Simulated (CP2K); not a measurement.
**GFN1-xTB run of C2H3AlCl2 (SMILES C=[CH][Al]([Cl])[Cl])**

What is the energy difference between two shapes of C2H3AlCl2 at GFN1-xTB? 

The results are computed with CP2K 2026.2.

3 further runs of the same task are left out: 1 that didn't finish, 2 set aside as unsound or not needed.

## Step 1: The system as given

C2H3AlCl2 has 8 atoms, charge 0, and is taken as a singlet. As SMILES, `C=[CH][Al]([Cl])[Cl]`. Geometry: relaxed at PBE0-D4/def2-TZVP.

Bond lengths: C1–C2 1.334 Å, C2–Al3 1.918 Å, Al3–Cl4 2.086 Å, Al3–Cl5 2.089 Å, C1–H6 1.088 Å, C1–H7 1.087 Å, C2–H8 1.089 Å. Angles: C1–C2–Al3 120.9°, C2–Al3–Cl4 122.3°, C2–Al3–Cl5 119.7°, Cl4–Al3–Cl5 118.0°, C1–C2–H8 117.9°, Al3–C2–H8 121.2°, C2–C1–H6 122.4°, C2–C1–H7 122.0°, H6–C1–H7 115.7°.

## Step 2: Energy and forces at GFN1-xTB

The input, run.inp:

```
&GLOBAL
    PROJECT run
    RUN_TYPE ENERGY_FORCE
    PRINT_LEVEL MEDIUM
&END
&FORCE_EVAL
    METHOD QS
    &DFT
        ! Quickstep
        &QS
            METHOD XTB
            EPS_DEFAULT 1.0E-10
            &XTB
                GFN_TYPE 1
                CHECK_ATOMIC_CHARGES F
            &END
        &END
        ! cluster boundary conditions
        &POISSON
            PERIODIC NONE
            POISSON_SOLVER ANALYTIC
        &END
        ! self-consistent field
        &SCF
            SCF_GUESS ATOMIC
            EPS_SCF 1.0E-06
            MAX_SCF 150
            ADDED_MOS 2
            &DIAGONALIZATION
                ALGORITHM STANDARD
            &END
            &MIXING
                METHOD DIRECT_P_MIXING
                ALPHA 0.4
            &END
            &SMEAR ON
                METHOD FERMI_DIRAC
                ELECTRONIC_TEMPERATURE [K] 300
            &END
        &END
        ! extra output
        &PRINT
            &MOMENTS
                PERIODIC F
                REFERENCE COM
                MAX_MOMENT 1
            &END
            &MO ON
                ENERGIES T
                OCCUPATION_NUMBERS T
                NDIGITS 6
                &EACH
                    QS_SCF 0
                &END
                ADD_LAST NUMERIC
            &END
            &HIRSHFELD OFF
            &END
        &END
    &END
    &SUBSYS
        &CELL
            ABC 18.7 20 21
            PERIODIC NONE
        &END
        &COORD
            UNIT bohr
            C      1.2640378    -0.1332257     2.4313216
            C     -0.0986437    -1.2428729     0.6228537
            Al    -1.0164837     0.5569023    -2.3867241
            Cl    -3.1414807    -1.0996316    -5.2643990
            Cl     0.1252888     4.3068748    -2.8500849
            H      1.8096017    -1.1113479     4.1555077
            H      1.9014424     1.8135702     2.2729626
            H     -0.6699079    -3.1981725     0.9127377
        &END
        &TOPOLOGY
            &CENTER_COORDINATES
            &END
        &END
    &END
    &PRINT
        &FORCES ON
        &END
    &END
&END
```

Command:

```
$ OMP_NUM_THREADS=1 cp2k.psmp -i run.inp -o run.out
```

What it wrote:

```text
CP2K| version string:                                       CP2K version 2026.2
 CP2K| Input file name                                                   run.inp

 GLOBAL| Basis set file name                                           BASIS_SET
 GLOBAL| Potential file name                                           POTENTIAL
 GLOBAL| Coordinate file name                                      __STD_INPUT__
 GLOBAL| Method name                                                        CP2K
 GLOBAL| Project name                                                        run
 GLOBAL| Run type                                                   ENERGY_FORCE
 GLOBAL| FFT library                                                       FFTW3
 GLOBAL| Diagonalization library                                       ScaLAPACK
 GLOBAL| Global print level                                               MEDIUM
 GLOBAL| Total number of message passing processes                             1
 GLOBAL| Number of threads for this process                                    1
 GLOBAL| CPU model name                                                  UNKNOWN

 CELL| Volume [angstrom^3]:                                          7854.000000
 CELL| Vector a [angstrom]:      18.700     0.000     0.000   |a| =    18.700000
 CELL| Vector b [angstrom]:       0.000    20.000     0.000   |b| =    20.000000
 CELL| Vector c [angstrom]:       0.000     0.000    21.000   |c| =    21.000000
 CELL| Angle (b,c), alpha [degree]:                                    90.000000
 CELL| Angle (a,c), beta  [degree]:                                    90.000000
 CELL| Angle (a,b), gamma [degree]:                                    90.000000
 CELL| Numerically orthorhombic:                                             YES
 CELL| Periodicity                                                          NONE

 GENERATE|  Preliminary Number of Bonds generated:                             0
 GENERATE|  Achieved consistency in connectivity generation.

 xTB| Parameter file                                             xTB1_parameters
 xTB| Basis expansion STO-NG                                                   6
 xTB| Basis expansion STO-NG for Hydrogen                                      4
 xTB| Repulsive pair potential accuracy                               0.1000E-09
 xTB| Repulsive enhancement factor                                      0.000000
 xTB| Halogen interaction potential                                            T
 xTB| Halogen interaction potential cutoff radius                         20.000
 xTB| Nonbonded interactions                                                   F
 xTB| vdW potential type:                                              DFTD3(BJ)
 xTB| D3 Dispersion: Parameter                                         dftd3.dat
 xTB| Huckel constants ks kp kd                        1.850     2.250     2.000
 xTB| Huckel constants ksp k2sh                                  2.080     2.850
 xTB| Mataga-Nishimoto exponent                                            2.000
 xTB| Repulsion potential exponent                                         1.500
 xTB| Coordination number scaling kcn(s) kcn(p) kc     0.006    -0.003    -0.005
 xTB| Electronegativity scaling                                           -0.007
 xTB| Halogen potential scaling kxr kx2                          1.300     0.440
 xTB| SCC mixer:                                                       AUTO
 xTB| tblite accuracy:                                                 1.000E+00
 xTB| tblite SCC mixer damping:                                            0.400
 xTB| tblite SCC mixer iterations:                                           250
 xTB| tblite SCC mixer memory:                                               250
 xTB| tblite SCC mixer solver:                                         GVD
 xTB| tblite SCC mixer omega0:                                         1.000E-02
 xTB| tblite SCC mixer min weight:                                     1.000E+00
 xTB| tblite SCC mixer max weight:                                     1.000E+05
 xTB| tblite SCC mixer weight factor:                                  1.000E-02

 vdW POTENTIAL|                                                   Pair Potential
 vdW POTENTIAL|          DFT-D3 (Version 3.1)
 vdW POTENTIAL|          Potential Form: S. Grimme et al, JCP 132: 154104 (2010)
 vdW POTENTIAL|          BJ Damping: S. Grimme et al, JCC 32: 1456 (2011)
 vdW POTENTIAL|          Cutoff Radius [Bohr]:                             15.00
 vdW POTENTIAL|          s6 Scaling Factor:                               1.0000
 vdW POTENTIAL|          a1 Damping Factor:                               0.6300
 vdW POTENTIAL|          s8 Scaling Factor:                               2.4000
 vdW POTENTIAL|          a2 Damping Factor:                               5.0000
 vdW POTENTIAL|          Cutoff for CN calculation:                   0.1000E-05

 ATOMIC KIND INFORMATION

  1. Atomic kind: C                                     Number of atoms:       2

     Orbital Basis Set                                             Carbon_STO-6G

       Number of orbital shell sets:                                           2
       Number of orbital shells:                                               2
       Number of primitive Cartesian functions:                               12
       Number of Cartesian basis functions:                                    4
       Number of spherical basis functions:                                    4
       Norm type:                                                              2

[... 100 lines left out ...]
 PW_GRID|   Bounds   1             -7       7                Points:          15
 PW_GRID|   Bounds   2             -9       8                Points:          18
 PW_GRID|   Bounds   3             -9       8                Points:          18
 PW_GRID| Volume element (a.u.^3)   10.91         Volume (a.u.^3)     53001.4198
 PW_GRID| Grid span                                                    FULLSPACE

 POISSON| Solver                                                        ANALYTIC
 POISSON| Periodicity                                                       NONE

 Extrapolation method: initial_guess

 Number of electrons:                                                         28
 Number of occupied orbitals:                                                 14
 Number of molecular orbitals:                                                16

 Number of orbital functions:                                                 41
 Number of independent orbital functions:                                     41

 SCF WAVEFUNCTION OPTIMIZATION

  Step     Update method      Time    Convergence         Total energy    Change
  ------------------------------------------------------------------------------
     1 P_Mix/Diag. 0.40E+00    0.0     0.26991478       -15.7370312336 -1.57E+01
     2 P_Mix/Diag. 0.40E+00    0.0     0.04760355       -15.7396270648 -2.60E-03
     3 DIIS/Diag.  0.95E-02    0.0     0.00466422       -15.7418513083 -2.22E-03
     4 DIIS/Diag.  0.22E-02    0.0     0.00692698       -15.7452121436 -3.36E-03
     5 DIIS/Diag.  0.41E-02    0.0     0.00472277       -15.7452035918  8.55E-06
     6 DIIS/Diag.  0.42E-03    0.0     0.00063337       -15.7452179401 -1.43E-05
     7 DIIS/Diag.  0.13E-03    0.0     0.00009486       -15.7452183855 -4.45E-07
     8 DIIS/Diag.  0.18E-04    0.0     0.00005737       -15.7452184074 -2.19E-08
     9 DIIS/Diag.  0.20E-04    0.0     0.00003171       -15.7452184073  8.69E-11
    10 DIIS/Diag.  0.21E-05    0.0     0.00000197       -15.7452184078 -4.97E-10
    11 DIIS/Diag.  0.10E-05    0.0     0.00000143       -15.7452184078 -2.52E-12
    12 DIIS/Diag.  0.43E-06    0.0     0.00000056       -15.7452184078 -5.77E-13

  *** SCF run converged in    12 steps ***

  Core Hamiltonian energy:                                    -15.87208441615848
  Repulsive potential energy:                                   0.12525173444054
  Electronic energy:                                            0.00356533933453
  DFTB3 3rd order energy:                                       0.00128493210822
  Dispersion energy:                                           -0.00323599750343
  Correction for halogen bonding:                               0.00000000000000
  Electronic entropic energy:                                  -0.00000000000000
  Fermi energy:                                                -0.31174555825988

  Total energy:                                               -15.74521840777862
  Total energy (extrapolated to T->0):                        -15.74521840777862

 MULLIKEN POPULATION ANALYSIS

  # Atom   Element   Kind        Atomic population                    Net charge
       1     C          1                 4.019766                     -0.019766
       2     C          1                 4.110242                     -0.110242
       3     Al         2                 2.650562                      0.349438
[... 4 lines of this table left out ...]
       8     H          4                 0.948297                      0.051703
 # Total charge                          28.000000                     -0.000000

 TB_DIPOLE| Dipole type                                             non-periodic
 TB_DIPOLE| Ref. Point [Bohr]      17.35007853      19.22089286      17.93125983
 TB_DIPOLE| Moment [a.u.]           0.27676950      -0.38598325       0.79736354
 TB_DIPOLE| Moment [Debye]          0.70347783      -0.98107148       2.02669576
 TB_DIPOLE| Derivative [a.u.]       0.00000000       0.00000000       0.00000000

 MO| EIGENVALUES AND OCCUPATION NUMBERS
 MO|
 MO|  Index      Eigenvalue [a.u.]        Eigenvalue [eV]             Occupation
 MO|      1              -0.926666             -25.215862               2.000000
 MO|      2              -0.916043             -24.926800               2.000000
 MO|      3              -0.659737             -17.952361               2.000000
[... 12 lines of this table left out ...]
 MO|     16              -0.258458              -7.032994               0.000000
 MO| Sum:                                                              28.000000
 MO| E(Fermi):           -0.311746 a.u.         -8.483028 eV
 MO| Band gap:            0.168542 a.u.          4.586253 eV

 ENERGY| Total FORCE_EVAL ( QS ) energy [hartree]            -15.745218407778864

 FORCES| Atomic forces [hartree/bohr]
 FORCES|   Atom     x               y               z               |f|
 FORCES|      1 -1.74408558E-03 -2.35768102E-03 -1.66764876E-03   3.37365479E-03
 FORCES|      2  3.84024263E-03  6.56275575E-04  6.84154703E-03   7.87305067E-03
 FORCES|      3 -1.96655802E-03  2.29919248E-03 -5.35653004E-03   6.15191438E-03
[... 5 lines of this table left out ...]
 FORCES| Sum    -3.84132830E-16  1.51788304E-16  1.71771505E-16
 FORCES| Total atomic force                                       4.47328928E-16

 MEMORY| Estimated peak process memory [MiB]                                 152

 -------------------------------------------------------------------------------
 ----                             MULTIGRID INFO                            ----
 -------------------------------------------------------------------------------
 total grid count     :          4160              cutoff [a.u.]            1.00

 -------------------------------------------------------------------------------
 -                                                                             -
 -                                T I M I N G                                  -
 -                                                                             -
 -------------------------------------------------------------------------------
 SUBROUTINE                       CALLS  ASD         SELF TIME        TOTAL TIME
                                MAXIMUM       AVERAGE  MAXIMUM  AVERAGE  MAXIMUM
 CP2K                                 1  1.0    0.005    0.005    0.115    0.115
 qs_init_subsys                       1  2.0    0.002    0.002    0.078    0.078
 qs_dispersion_pairpot_init           1  3.0    0.069    0.069    0.069    0.069
 qs_forces                            1  2.0    0.000    0.000    0.030    0.030
 qs_energies                          1  3.0    0.000    0.000    0.028    0.028
 scf_env_do_scf                       1  4.0    0.000    0.000    0.022    0.022
 scf_env_do_scf_inner_loop           12  5.0    0.001    0.001    0.022    0.022
 qs_scf_new_mos                      12  6.0    0.000    0.000    0.018    0.018
 cp_dbcsr_plus_fm_fm_t               14  7.9    0.000    0.000    0.010    0.010
 calculate_dm_sparse                 13  7.0    0.000    0.000    0.009    0.009
 dbcsr_multiply_generic              14  8.9    0.000    0.000    0.008    0.008
 eigensolver                         13  7.0    0.001    0.001    0.004    0.004
 qs_diis_b_step                      11  7.0    0.000    0.000    0.004    0.004
 make_m2s                            28  9.9    0.000    0.000    0.004    0.004
 copy_dbcsr_to_fm                    25  7.4    0.000    0.000    0.003    0.003
 -------------------------------------------------------------------------------

 -------------------------------------------------------------------------------
```

Run time: 0.38 s. Hardware: 1 thread of Arm Neoverse V1, shared host.

(Part 1 of 2 ends here.)
